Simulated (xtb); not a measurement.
**Si2As2H8 (SMILES [SiH3][AsH][SiH2][AsH2]) at GFN1-xTB**

Aim: the vertical singlet–triplet gap of Si2As2H8 at GFN1-xTB, from 2 runs. 

The results are computed with xtb 6.7.1.

9 further runs of the same task are left out: 9 set aside as unsound or not needed.

### 1 The structure to begin with

Si2As2H8 has 12 atoms, charge 0, and is taken as a singlet. As SMILES, `[SiH3][AsH][SiH2][AsH2]`. Geometry: a GFN2-xTB relaxation, a rough one for these elements and not checked as a minimum. This is one conformer, not always the lowest.

Bond lengths: Si1–As2 2.319 Å, As2–Si3 2.340 Å, Si3–As4 2.345 Å, Si1–H5 1.469 Å, Si1–H6 1.469 Å, Si1–H7 1.470 Å, As2–H8 1.511 Å, Si3–H9 1.480 Å, Si3–H10 1.479 Å, As4–H11 1.507 Å, As4–H12 1.505 Å. Some angles: Si1–As2–Si3 98.7°, As2–Si3–As4 114.0°, Si1–As2–H8 93.1°, Si3–As2–H8 92.5°, As2–Si1–H5 110.0°, As2–Si1–H6 109.0°, As2–Si1–H7 115.1°, As2–Si3–H9 114.3°, As2–Si3–H10 107.8°, As4–Si3–H9 107.6°.

### 2 Energy and forces at GFN1-xTB

File start.xyz:

```xyz
12

Si    -1.861000     1.346580     0.768770
As    -0.307550     0.920560    -0.898950
Si     1.179650    -0.401760     0.332500
As     2.352320    -1.970810    -0.957000
H     -3.143740     1.742860     0.171780
H     -1.385060     2.465430     1.592510
H     -2.133800     0.218260     1.670840
H     -1.061910    -0.286240    -1.406980
H      0.556260    -1.126600     1.462290
H      2.166190     0.498890     0.966460
H      1.087800    -2.432440    -1.633990
H      2.550840    -0.974710    -2.068230
```

Launch:

```console
$ xtb --gfn 1 --chrg 0 --grad -- start.xyz > out.txt 2> xtb.err
```

Output:

```text
* xtb version 6.7.1
[...]
          :  # basis functions                  56          :
[...]
          :  # electrons                        26          :
[...]
          :  Hamiltonian                  GFN1-xTB          :
[...]
          :  net charge                          0          :
          :  unpaired electrons                  0          :
[...]
   *** convergence criteria satisfied after 12 iterations ***
[...]
         ::                     SUMMARY                     ::
         :::::::::::::::::::::::::::::::::::::::::::::::::::::
         :: total energy             -12.765939084464 Eh    ::
         :: gradient norm              0.018085857051 Eh/a0 ::
         :: HOMO-LUMO gap              4.282740623897 eV    ::
         ::.................................................::
         :: SCC energy               -12.834545669886 Eh    ::
         :: -> electrostatic           0.007041363081 Eh    ::
         :: repulsion energy           0.074311909158 Eh    ::
         :: dispersion energy         -0.005705323737 Eh    ::
         :: halogen bond corr.         0.000000000000 Eh    ::
         :: add. restraining           0.000000000000 Eh    ::
         :: total charge               0.000000000000 e     ::
         :::::::::::::::::::::::::::::::::::::::::::::::::::::
[...]
        13        2.0000           -0.3884733             -10.5709 (HOMO)
        14                         -0.2310855              -6.2882 (LUMO)
[...]
     #   Z sym  total        # sym  WBO       # sym  WBO       # sym  WBO
 ---------------------------------------------------------------------------
     1  14 Si   4.125 --     2 As   1.112     6 H    0.934     5 H    0.931
                             7 H    0.927     3 Si   0.153
     2  33 As   3.191 --     1 Si   1.112     3 Si   1.054     8 H    0.883
     3  14 Si   4.352 --     4 As   1.107     2 As   1.054    10 H    0.926
                             9 H    0.916     1 Si   0.153
     4  33 As   3.047 --     3 Si   1.107    11 H    0.935    12 H    0.934
     5   1 H    0.987 --     1 Si   0.931
     6   1 H    0.988 --     1 Si   0.934
     7   1 H    0.989 --     1 Si   0.927
     8   1 H    1.003 --     2 As   0.883
     9   1 H    0.989 --     3 Si   0.916
    10   1 H    0.988 --     3 Si   0.926
    11   1 H    1.002 --     4 As   0.935
[...]
          | TOTAL ENERGY              -12.765939084464 Eh   |
          | GRADIENT NORM               0.018085857051 Eh/α |
          | HOMO-LUMO GAP               4.282740623897 eV   |
           -------------------------------------------------
[...]
```

Standard error:

```text
normal termination of xtb
```

It took 0.068 s on 1 thread of Intel Xeon Platinum 8488C (Sapphire Rapids), shared host.

### 3 The triplet

File .CHRG:

```
0
```

File .UHF:

```
2
```

File in.coord:

```
$coord angs
    -1.8610000     1.3465800     0.7687700  Si
    -0.3075500     0.9205600    -0.8989500  As
     1.1796500    -0.4017600     0.3325000  Si
     2.3523200    -1.9708100    -0.9570000  As
    -3.1437400     1.7428600     0.1717800  H
    -1.3850600     2.4654300     1.5925100  H
    -2.1338000     0.2182600     1.6708400  H
    -1.0619100    -0.2862400    -1.4069800  H
     0.5562600    -1.1266000     1.4622900  H
     2.1661900     0.4988900     0.9664600  H
     1.0878000    -2.4324400    -1.6339900  H
     2.5508400    -0.9747100    -2.0682300  H
$end
```

Launch:

```console
$ xtb --gfn1 --grad -- in.coord > in.out
```

Output:

```text
* xtb version 6.7.1
[...]
[WARNING] Please study the warnings concerning your input carefully
-1- prog_main_parseArguments: The use of '--gfn1' is discouraged, please use '--gfn 1' next time
########################################################################
[...]
          :  # basis functions                  56          :
[...]
          :  # electrons                        26          :
[...]
          :  Hamiltonian                  GFN1-xTB          :
[...]
          :  net charge                          0          :
          :  unpaired electrons                  2          :
[...]
   *** convergence criteria satisfied after 18 iterations ***
[...]
         ::                     SUMMARY                     ::
         :::::::::::::::::::::::::::::::::::::::::::::::::::::
         :: total energy             -12.605423413970 Eh    ::
         :: gradient norm              0.035875946953 Eh/a0 ::
         :: HOMO-LUMO gap              0.307897747851 eV    ::
         ::.................................................::
         :: SCC energy               -12.674029999392 Eh    ::
         :: -> electrostatic           0.007556026168 Eh    ::
         :: repulsion energy           0.074311909158 Eh    ::
         :: dispersion energy         -0.005705323737 Eh    ::
         :: halogen bond corr.         0.000000000000 Eh    ::
         :: add. restraining           0.000000000000 Eh    ::
         :: total charge               0.000000000000 e     ::
         :::::::::::::::::::::::::::::::::::::::::::::::::::::
[...]
        14        0.9974           -0.2309620              -6.2848 (HOMO)
        15        0.0026           -0.2196469              -5.9769 (LUMO)
[...]
     #   Z sym  total        # sym  WBO       # sym  WBO       # sym  WBO
 ---------------------------------------------------------------------------
     1  14 Si   4.129 --     2 As   1.106     6 H    0.927     5 H    0.919
                             7 H    0.917     3 Si   0.196
     2  33 As   3.247 --     1 Si   1.106     3 Si   0.991     8 H    0.872
                             4 As   0.153
     3  14 Si   4.160 --     2 As   0.991     4 As   0.947    10 H    0.920
                             9 H    0.911     1 Si   0.196
     4  33 As   3.034 --     3 Si   0.947    12 H    0.939    11 H    0.933
                             2 As   0.153
     5   1 H    0.980 --     1 Si   0.919
     6   1 H    0.984 --     1 Si   0.927
     7   1 H    0.980 --     1 Si   0.917
     8   1 H    1.005 --     2 As   0.872
     9   1 H    0.981 --     3 Si   0.911
[...]
          | TOTAL ENERGY              -12.605423413970 Eh   |
          | GRADIENT NORM               0.035875946953 Eh/α |
          | HOMO-LUMO GAP               0.307897747851 eV   |
           -------------------------------------------------
[...]
```

Standard error:

```text
normal termination of xtb
```

Wall time 0.071 s (1 thread of Intel Xeon Platinum 8488C (Sapphire Rapids), shared host).

### 4 What came out

Level: GFN1-xTB.

| quantity | value |
| --- | --- |
| singlet: total energy | -12.76594 Eh |
| singlet: dipole moment | 1.11 D |
| singlet: HOMO energy | -10.57 eV |
| singlet: LUMO energy | -6.29 eV |
| singlet: HOMO–LUMO gap | 4.28 eV |
| singlet: dispersion energy | -14.98 kJ/mol |
| singlet: largest force on an atom | 0.354 eV/Å |
| triplet: total energy | -12.60542 Eh |
| triplet: dipole moment | 2.27 D |
| triplet: HOMO energy (partly filled) | -6.28 eV |
| triplet: LUMO energy | -5.98 eV |
| triplet: dispersion energy | -14.98 kJ/mol |
| triplet: largest force on an atom | 1.097 eV/Å |
| vertical energy of the triplet above the singlet | 4.368 eV |

What this shows: The method runs without spin polarisation, so open shells lack the exchange term that lowers high spin: such gaps come out too high and can have the wrong sign. The largest force (singlet) is 0.35 eV/Å: the shape isn't a stationary point for this species at this level. At this shape the triplet lies 4.37 eV (101 kcal/mol) above the singlet.
